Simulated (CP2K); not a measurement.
# AlSbH3F (SMILES [F][AlH][SbH2]) at GFN1-xTB

Aim: the vertical ionisation energy of AlSbH3F at GFN1-xTB, from 2 runs. 

The results are computed with CP2K 2026.2.

1 further run of the same task is left out (set aside as unsound or not needed).

**1. Starting point**

AlSbH3F has 6 atoms, charge 0, and is taken as a singlet. As SMILES, `[F][AlH][SbH2]`. The shape is that of a PBE0-D4/def2-TZVP optimisation. This is one conformer, not always the lowest.

Bond lengths: F1–Al2 1.653 Å, Al2–Sb3 2.636 Å, Al2–H4 1.582 Å, Sb3–H5 1.710 Å, Sb3–H6 1.709 Å. Angles: F1–Al2–Sb3 116.3°, F1–Al2–H4 116.4°, Sb3–Al2–H4 127.3°, Al2–Sb3–H5 88.3°, Al2–Sb3–H6 87.8°, H5–Sb3–H6 91.6°.

**2. A single-point energy at GFN1-xTB**

Contents of qs.inp:

```
&FORCE_EVAL
   METHOD QS
   &DFT
      CHARGE 0
      MULTIPLICITY 1
      &QS
         METHOD XTB
         EPS_DEFAULT 1.0E-10
         &XTB
            GFN_TYPE TBLITE
            &TBLITE
               METHOD GFN1
            &END TBLITE
            CHECK_ATOMIC_CHARGES F
         &END XTB
      &END QS
      &POISSON
         PERIODIC NONE
         POISSON_SOLVER ANALYTIC
      &END POISSON
      &SCF
         SCF_GUESS ATOMIC
         EPS_SCF 1.0E-06
         MAX_SCF 150
         ADDED_MOS 8
         &DIAGONALIZATION
            ALGORITHM STANDARD
         &END DIAGONALIZATION
         &MIXING
            METHOD DIRECT_P_MIXING
            ALPHA 0.4
         &END MIXING
         &SMEAR ON
            METHOD FERMI_DIRAC
            ELECTRONIC_TEMPERATURE [K] 300
         &END SMEAR
      &END SCF
      &PRINT
         &MOMENTS
            PERIODIC F
            REFERENCE COM
            MAX_MOMENT 1
         &END MOMENTS
         &MO ON
            ENERGIES T
            OCCUPATION_NUMBERS T
            NDIGITS 6
            &EACH
               QS_SCF 0
            &END EACH
            ADD_LAST NUMERIC
         &END MO
         &HIRSHFELD OFF
         &END HIRSHFELD
      &END PRINT
   &END DFT
   &SUBSYS
      &CELL
         ABC [angstrom] 10.4 11.6 10.7
         PERIODIC NONE
      &END CELL
      &COORD
         SCALED T
         F    0.38487981   0.35875000   0.62588785
         Al   0.45973558   0.40987931   0.50139252
         Sb   0.61512019   0.58600000   0.53920561
         H    0.43486058   0.34424138   0.37411215
         H    0.57302404   0.63671552   0.39484112
         H    0.48874519   0.65575862   0.60773832
      &END COORD
   &END SUBSYS
&END FORCE_EVAL

&GLOBAL
   PROJECT_NAME qs
   RUN_TYPE ENERGY
   PRINT_LEVEL MEDIUM
&END GLOBAL
```

Launch:

```sh
OMP_NUM_THREADS=1 cp2k.psmp -i qs.inp -o qs.out
```

Output (excerpt; [...] marks lines left out):

```text
CP2K| version string:                                       CP2K version 2026.2
[...]
 GLOBAL| Method name                                                        CP2K
[...]
 GLOBAL| Run type                                                         ENERGY
[...]
                             - Atoms:                                          6
[...]
                             - Spherical basis functions:                     28
[...]
 Number of electrons:                                                         18
[...]
  *** SCF run converged in    19 steps ***
[...]
  Fermi energy:                                                -0.28711268469218
[...]
 TB_DIPOLE| Moment [Debye]          2.85938841       2.32693495      -0.99830018
 TB_DIPOLE| Derivative [a.u.]       0.00000000       0.00000000       0.00000000
[...]
 ENERGY| Total FORCE_EVAL ( QS ) energy [hartree]            -10.639104124011290
[...]
```

It took 0.24 s on 1 thread of Arm Neoverse V2, shared host.

**3. The doublet cation**

Contents of gas.inp:

```
&FORCE_EVAL
    METHOD QUICKSTEP
    &DFT
        CHARGE 1
        MULTIPLICITY 2
        UKS T
        ! Quickstep
        &QS
            METHOD XTB
            EPS_DEFAULT 1.0E-10
            &XTB
                GFN_TYPE TBLITE
                &TBLITE
                    METHOD GFN1
                &END TBLITE
                CHECK_ATOMIC_CHARGES F
            &END XTB
        &END QS
        ! no periodic images
        &POISSON
            PERIODIC NONE
            POISSON_SOLVER ANALYTIC
        &END POISSON
        &SCF
            SCF_GUESS ATOMIC
            EPS_SCF 1.0E-06
            MAX_SCF 150
            ADDED_MOS 8
            &DIAGONALIZATION
                ALGORITHM STANDARD
            &END DIAGONALIZATION
            &MIXING
                METHOD DIRECT_P_MIXING
                ALPHA 0.4
            &END MIXING
            &SMEAR ON
                METHOD FERMI_DIRAC
                ELECTRONIC_TEMPERATURE [K] 300
                FIXED_MAGNETIC_MOMENT 1.0
            &END SMEAR
        &END SCF
        ! extra output
        &PRINT
            &MOMENTS
                PERIODIC F
                REFERENCE COM
                MAX_MOMENT 1
            &END MOMENTS
            &MO ON
                ENERGIES T
                OCCUPATION_NUMBERS T
                NDIGITS 6
                &EACH
                    QS_SCF 0
                &END EACH
                ADD_LAST NUMERIC
            &END MO
            &HIRSHFELD OFF
            &END HIRSHFELD
        &END PRINT
    &END DFT
    &SUBSYS
        ! vacuum box
        &CELL
            ABC 10.4 11.6 10.7
            PERIODIC NONE
        &END CELL
        &COORD
            SCALED T
            F    0.38487981   0.35875000   0.62588785
            Al   0.45973558   0.40987931   0.50139252
            Sb   0.61512019   0.58600000   0.53920561
            H    0.43486058   0.34424138   0.37411215
            H    0.57302404   0.63671552   0.39484112
            H    0.48874519   0.65575862   0.60773832
        &END COORD
    &END SUBSYS
&END FORCE_EVAL
&GLOBAL
    PROJECT gas
    RUN_TYPE ENERGY
    PRINT_LEVEL MEDIUM
&END GLOBAL
```

Launch:

```sh
OMP_NUM_THREADS=1 cp2k.psmp -i gas.inp > gas.out 2>&1
```

Output (excerpt; [...] marks lines left out):

```text
CP2K| version string:                                       CP2K version 2026.2
[...]
 GLOBAL| Method name                                                        CP2K
[...]
 GLOBAL| Run type                                                         ENERGY
[...]
                             - Atoms:                                          6
[...]
                             - Spherical basis functions:                     28
[...]
 Number of electrons:                                                          9
[...]
  *** SCF run converged in    27 steps ***
[...]
  Fermi energy:                                                -0.59127676122519
[...]
 TB_DIPOLE| Moment [Debye]         -0.49848380      -0.67597347      -3.42314570
 TB_DIPOLE| Derivative [a.u.]       0.00000000       0.00000000       0.00000000
[...]
 ENERGY| Total FORCE_EVAL ( QS ) energy [hartree]            -10.128179800482830
[...]
```

Run time: 0.28 s. Hardware: 1 thread of Arm Neoverse V2, shared host.

**4. Results**

At GFN1-xTB:

| quantity | value |
| --- | --- |
| singlet AlSbH3F: total energy | -10.63910 Eh |
| singlet AlSbH3F: dipole moment (from atomic charges alone) | 3.82 D |
| singlet AlSbH3F: HOMO energy | -10.82 eV |
| singlet AlSbH3F: LUMO energy | -6.92 eV |
| singlet AlSbH3F: HOMO–LUMO gap | 3.90 eV |
| singlet AlSbH3F: dispersion energy | -3.99 kJ/mol |
| doublet cation: total energy | -10.12818 Eh |
| doublet cation: HOMO energy (highest over α and β) | -17.42 eV |
| doublet cation: LUMO energy (lowest over α and β) | -17.00 eV |
| doublet cation: dispersion energy | -3.99 kJ/mol |
| vertical ionisation energy (to the doublet cation) | 13.903 eV |

Removing an electron at fixed nuclei costs 13.90 eV (1341 kJ/mol). No empirical shift is applied, and without it xTB methods put this difference several eV too high. The dipole (singlet AlSbH3F) comes from point charges on the atoms alone, without atomic dipoles, so it is partial.
